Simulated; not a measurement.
**CH5AlCl2FN: two geometries relaxed**

Aim: relax the geometries before and after the reaction (exchange4), and see whether they are two minima and how far apart in energy. Meant to form: Al1–N6, H5–F2; to break: Al1–F2, H5–N6. The start is a guess near the saddle point, from which both ends are pulled out.

Method: RKS r2SCANh/def2-SVP.

## Step 1: The structure to begin with

Bond lengths: Al1–F2 2.112 Å, Al1–Cl3 2.017 Å, Al1–Cl4 2.015 Å, Al1–N6 2.238 Å, N6–C7 1.452 Å, N6–H8 1.012 Å, C7–H9 1.089 Å, C7–H10 1.094 Å, C7–H11 1.096 Å. Angles (14 of 15 angles, heavy atoms first): F2–Al1–Cl3 107.1°, F2–Al1–Cl4 107.0°, F2–Al1–N6 69.3°, Cl3–Al1–Cl4 134.9°, Cl3–Al1–N6 107.2°, Cl4–Al1–N6 111.9°, Al1–N6–C7 129.1°, Al1–N6–H8 116.9°, C7–N6–H8 111.1°, N6–C7–H9 109.2°, N6–C7–H10 111.4°, N6–C7–H11 111.0°, H9–C7–H10 108.3°, H9–C7–H11 108.6°.

Coordinates:

```xyz
11

Al   -0.7522   -0.3685   -1.6007
F    -0.9921   -1.9109   -0.1774
Cl    0.3641   -1.1171   -3.1047
Cl   -2.3930    0.7953   -1.4893
H    -0.1560   -1.1441    0.2385
N     0.6130   -0.0542    0.1448
C     0.4682    0.8551    1.2677
H     1.5774   -0.3401    0.0300
H    -0.5804    1.1285    1.3751
H     1.0477    1.7703    1.1166
H     0.8033    0.3857    2.1993
```

## Step 2: A restrained relaxation towards end A

Springs on the bonds that form and break draw the guess towards this end; the thresholds are loose.

Input file input.yaml:

```yaml
crystal:
  periodic: [false, false, false]
  atoms:
    - { symbol: Al, position_ang: [-0.7522, -0.3685, -1.6007] }
    - { symbol: F, position_ang: [-0.9921, -1.9109, -0.1774] }
    - { symbol: Cl, position_ang: [0.3641, -1.1171, -3.1047] }
    - { symbol: Cl, position_ang: [-2.393, 0.7953, -1.4893] }
    - { symbol: H, position_ang: [-0.156, -1.1441, 0.2385] }
    - { symbol: "N", position_ang: [0.613, -0.0542, 0.1448] }
    - { symbol: C, position_ang: [0.4682, 0.8551, 1.2677] }
    - { symbol: H, position_ang: [1.5774, -0.3401, 0.03] }
    - { symbol: H, position_ang: [-0.5804, 1.1285, 1.3751] }
    - { symbol: H, position_ang: [1.0477, 1.7703, 1.1166] }
    - { symbol: H, position_ang: [0.8033, 0.3857, 2.1993] }
basis:
  gaussian: { orbitals: def2-SVP }
hamiltonian:
  xc: r2scanh
relax:
  f_tol: 0.15
  max_steps: 25
  restrain:
    - { distance: [0, 5], at: 3.22, k: 30.0 }
    - { distance: [4, 1], at: 2.18, k: 30.0 }
    - { distance: [0, 1], at: 1.78, k: 30.0 }
    - { distance: [4, 5], at: 1.02, k: 30.0 }
```

Command:

```console
dft run input.yaml --threads 4 --pin off --max-ram 5120MiB --backend cpu --events-out ev --progress --plain --runs-dir out
```

Log, shortened:

```text
Warning: RAYON_NUM_THREADS=4 ignored (pool sized by the plan → 4); use --threads N
[...]
Functional definition: r2SCANh
[...]
1252 factors; integrals over basis functions are off by at most 3.2e-4 eV
[...]
mean field -36953.48510849 eV, -1358.0155297652 hartree, gradient 3.9e-5 eV, S^2 0.000000; 0 other end points of the search recorded, 0 dependent functions left out
[...]
reference -36953.48511921 eV, -1358.0155301590 hartree; 37, 37 occupied and 84, 84 virtual orbitals, 1252 factors
relax step   1: F+E_penalty+E_count = -36953.48510849 eV  Δ(F+E_penalty+E_count) = +0.000e0 eV  max|allowed force component| = 4.300e0 eV/Å  E_restraint = 31.78956100 eV  max|allowed force component, restraints' pulls added| = 2.754e1 eV/Å  Δτ_max = 0.0000 Å  (27 SCF iters, accepted)
[...]
relax step   3: F+E_penalty+E_count = -36953.75627293 eV  Δ(F+E_penalty+E_count) = -2.836e-1 eV  max|allowed force component| = 4.203e0 eV/Å  E_restraint = 4.78447199 eV  max|allowed force component, restraints' pulls added| = 8.950e0 eV/Å  Δτ_max = 0.1947 Å  (29 SCF iters, accepted)
[...]
relax step   5: F+E_penalty+E_count = -36954.10744779 eV  Δ(F+E_penalty+E_count) = -2.296e-1 eV  max|allowed force component| = 2.204e0 eV/Å  E_restraint = 0.09950873 eV  max|allowed force component, restraints' pulls added| = 2.284e0 eV/Å  Δτ_max = 0.1947 Å  (27 SCF iters, accepted)
[...]
  distance Al 0 - N 5 = 3.1908 Å
  distance H 4 - F 1 = 2.1869 Å
  distance Al 0 - F 1 = 1.7262 Å
  distance H 4 - N 5 = 1.0212 Å
1252 factors; integrals over basis functions are off by at most 7.3e-4 eV
mean field -36954.38621391 eV, -1358.0486447785 hartree, gradient 1.6e-5 eV, S^2 0.000000; 1 other end points of the search recorded, 0 dependent functions left out
[...]
reference -36954.38622567 eV, -1358.0486452107 hartree; 37, 37 occupied and 84, 84 virtual orbitals, 1252 factors
Total energy: -36954.38622567 eV, -1358.0486452107 hartree
Atom 0 at    -1.192580    -0.757152    -1.946765 Å, force     0.575183    -0.953403     1.808163 eV/Å
Atom 1 at    -1.194821    -1.922790    -0.673524 Å, force    -0.141855     1.011205    -1.296113 eV/Å
Atom 2 at     0.040497    -1.097890    -3.581559 Å, force    -0.019883     0.004757    -0.018937 eV/Å
Atom 3 at    -2.631310     0.737428    -1.911411 Å, force    -0.008502     0.017335     0.003384 eV/Å
Atom 4 at     0.275038    -0.966214     0.633056 Å, force     0.151127     0.091212     0.131248 eV/Å
Atom 5 at     0.807384    -0.113259     0.454624 Å, force    -0.522656    -0.192648    -0.658435 eV/Å
Atom 6 at     0.582868     0.901610     1.465449 Å, force    -0.018385    -0.023777    -0.010720 eV/Å
Atom 7 at     1.787622    -0.370816     0.375631 Å, force    -0.030056     0.015230     0.013090 eV/Å
Atom 8 at    -0.484744     1.155394     1.497585 Å, force    -0.027803     0.009190     0.010472 eV/Å
Atom 9 at     1.120668     1.821301     1.199467 Å, force     0.024846     0.018493     0.004233 eV/Å
Atom 10 at     0.889377     0.612389     2.487347 Å, force     0.017983     0.002404     0.013614 eV/Å
Dipole moment:     0.270903     0.080412     0.331072 e Å
```

It took 58 s on 4 threads of Arm Neoverse N1, shared host; peak memory 0.34 GiB.

Step by step:

| step | energy from step 1 (eV) | largest force component (eV/Å) |
| --- | --- | --- |
| 1 | 0.0000 | 4.3004 |
| 2 | 0.0124 | 4.5410 |
| 3 | -0.2712 | 4.2027 |
| 4 | -0.3928 | 3.6207 |
| 5 | -0.6223 | 2.2036 |
| 6 | -0.7806 | 2.0265 |
| 7 | -0.8770 | 1.9045 |
| 8x | -0.8671 | 1.7542 |
| 9 | -0.9011 | 1.8082 |

Step 1 is the start. 1 step was tried and not accepted (8; marked x where the table lists them). Energies and forces in the table leave out the springs, which the log lists apart; the run stops on the force with the springs' pull added.

After: Bond lengths: Al1–F2 1.726 Å, Al1–Cl3 2.076 Å, Al1–Cl4 2.075 Å, H5–N6 1.021 Å, N6–C7 1.450 Å, N6–H8 1.017 Å, C7–H9 1.098 Å, C7–H10 1.098 Å, C7–H11 1.105 Å. Angles: F2–Al1–Cl3 118.1°, F2–Al1–Cl4 118.2°, Cl3–Al1–Cl4 122.9°, H5–N6–C7 112.5°, H5–N6–H8 107.7°, C7–N6–H8 112.4°, N6–C7–H9 109.4°, N6–C7–H10 110.0°, N6–C7–H11 114.7°, H9–C7–H10 106.8°, H9–C7–H11 107.6°, H10–C7–H11 107.9°.

Pairs that crossed the distance rule for bonds on the way: came closer H5–N6; moved apart Al1–N6.

## Step 3: Relaxing end A

It starts where the restrained run ended.

Input file input.yaml:

```yaml
crystal:
  periodic: [false, false, false]
  atoms:
    - { symbol: Al, position_ang: [-1.19258, -0.757152, -1.946765] }
    - { symbol: F, position_ang: [-1.194821, -1.92279, -0.673524] }
    - { symbol: Cl, position_ang: [0.040497, -1.09789, -3.581559] }
    - { symbol: Cl, position_ang: [-2.63131, 0.737428, -1.911411] }
    - { symbol: H, position_ang: [0.275038, -0.966214, 0.633056] }
    - { symbol: "N", position_ang: [0.807384, -0.113259, 0.454624] }
    - { symbol: C, position_ang: [0.582868, 0.90161, 1.465449] }
    - { symbol: H, position_ang: [1.787622, -0.370816, 0.375631] }
    - { symbol: H, position_ang: [-0.484744, 1.155394, 1.497585] }
    - { symbol: H, position_ang: [1.120668, 1.821301, 1.199467] }
    - { symbol: H, position_ang: [0.889377, 0.612389, 2.487347] }
basis:
  gaussian: { orbitals: def2-SVP }
hamiltonian:
  xc: r2scanh
relax:
  f_tol: 0.03
  max_steps: 50
```

Command:

```console
dft run input.yaml --threads 4 --pin off --max-ram 5120MiB --backend cpu --events-out ev --progress --plain --runs-dir out
```

Log, shortened:

```text
Warning: RAYON_NUM_THREADS=4 ignored (pool sized by the plan → 4); use --threads N
[...]
[... 1 set-up line as earlier in the session ...]
[...]
1249 factors; integrals over basis functions are off by at most 3.7e-4 eV
[...]
mean field -36954.38618525 eV, -1358.0486437253 hartree, gradient 4.9e-5 eV, S^2 0.000000; 0 other end points of the search recorded, 0 dependent functions left out
[...]
reference -36954.38619701 eV, -1358.0486441574 hartree; 37, 37 occupied and 84, 84 virtual orbitals, 1249 factors
relax step   1: F+E_penalty+E_count = -36954.38618525 eV  Δ(F+E_penalty+E_count) = +0.000e0 eV  max|allowed force component| = 1.808e0 eV/Å  Δτ_max = 0.0000 Å  (26 SCF iters, accepted)
[...]
relax step   4: F+E_penalty+E_count = -36955.27204214 eV  Δ(F+E_penalty+E_count) = -3.841e-1 eV  max|allowed force component| = 1.495e0 eV/Å  Δτ_max = 0.1951 Å  (28 SCF iters, accepted)
[...]
Atom 1 at    -1.439679    -2.058128    -0.796879 Å, force     0.004238     0.025585    -0.002033 eV/Å
Atom 2 at     0.616554    -0.713211    -2.873080 Å, force     0.015494    -0.000328    -0.020574 eV/Å
Atom 3 at    -2.038843     1.082674    -1.200379 Å, force    -0.001997    -0.005379     0.002023 eV/Å
Atom 4 at     0.304519    -1.201976     0.868619 Å, force    -0.009261    -0.020404     0.008766 eV/Å
Atom 5 at     0.477441    -0.372803     0.294939 Å, force     0.009175     0.017135     0.003341 eV/Å
Atom 6 at     0.381227     0.851152     1.115708 Å, force    -0.005907    -0.005782    -0.009415 eV/Å
Atom 7 at     1.425889    -0.483726    -0.072535 Å, force    -0.014731     0.002952    -0.008680 eV/Å
Atom 8 at    -0.644573     0.953265     1.484780 Å, force     0.001406    -0.000376     0.007570 eV/Å
Atom 9 at     0.595507     1.721342     0.486109 Å, force     0.001782     0.003099    -0.004382 eV/Å
Atom 10 at     1.082569     0.823367     1.959304 Å, force     0.005409     0.004106     0.008225 eV/Å
Dipole moment:     0.807715     0.206532     1.107586 e Å
```

Wall time 77 s (4 threads of Arm Neoverse N1, shared host); peak memory 0.34 GiB.

Relaxation path:

| step | energy from step 1 (eV) | largest force component (eV/Å) |
| --- | --- | --- |
| 1 | 0.0000 | 1.8077 |
| 2 | -0.2488 | 1.3943 |
| 3 | -0.5018 | 1.4339 |
| 4 | -0.8859 | 1.4947 |
| 5 | -1.2111 | 1.2599 |
| 6 | -1.3436 | 0.8938 |
| 7 | -1.5118 | 0.2426 |
| 8 | -1.5471 | 0.2403 |
| 9 | -1.5793 | 0.2300 |
| 10 | -1.5829 | 0.4916 |
| 11 | -1.5887 | 0.0961 |
| 12 | -1.5896 | 0.0256 |

Step 1 is the start.

After: Bond lengths: Al1–F2 1.674 Å, Al1–Cl3 2.119 Å, Al1–Cl4 2.116 Å, Al1–N6 2.006 Å, H5–N6 1.023 Å, N6–C7 1.477 Å, N6–H8 1.023 Å, C7–H9 1.095 Å, C7–H10 1.095 Å, C7–H11 1.097 Å. Angles (14 of 18 angles, heavy atoms first): F2–Al1–Cl3 115.5°, F2–Al1–Cl4 116.0°, F2–Al1–N6 97.5°, Cl3–Al1–Cl4 117.3°, Cl3–Al1–N6 101.2°, Cl4–Al1–N6 104.9°, Al1–N6–C7 119.2°, Al1–N6–H5 103.9°, Al1–N6–H8 106.3°, H5–N6–C7 110.4°, C7–N6–H8 110.5°, N6–C7–H9 109.0°, N6–C7–H10 109.0°, N6–C7–H11 111.4°.

Pairs that crossed the distance rule for bonds on the way: came closer Al1–N6.

[end of part 1 of 2]
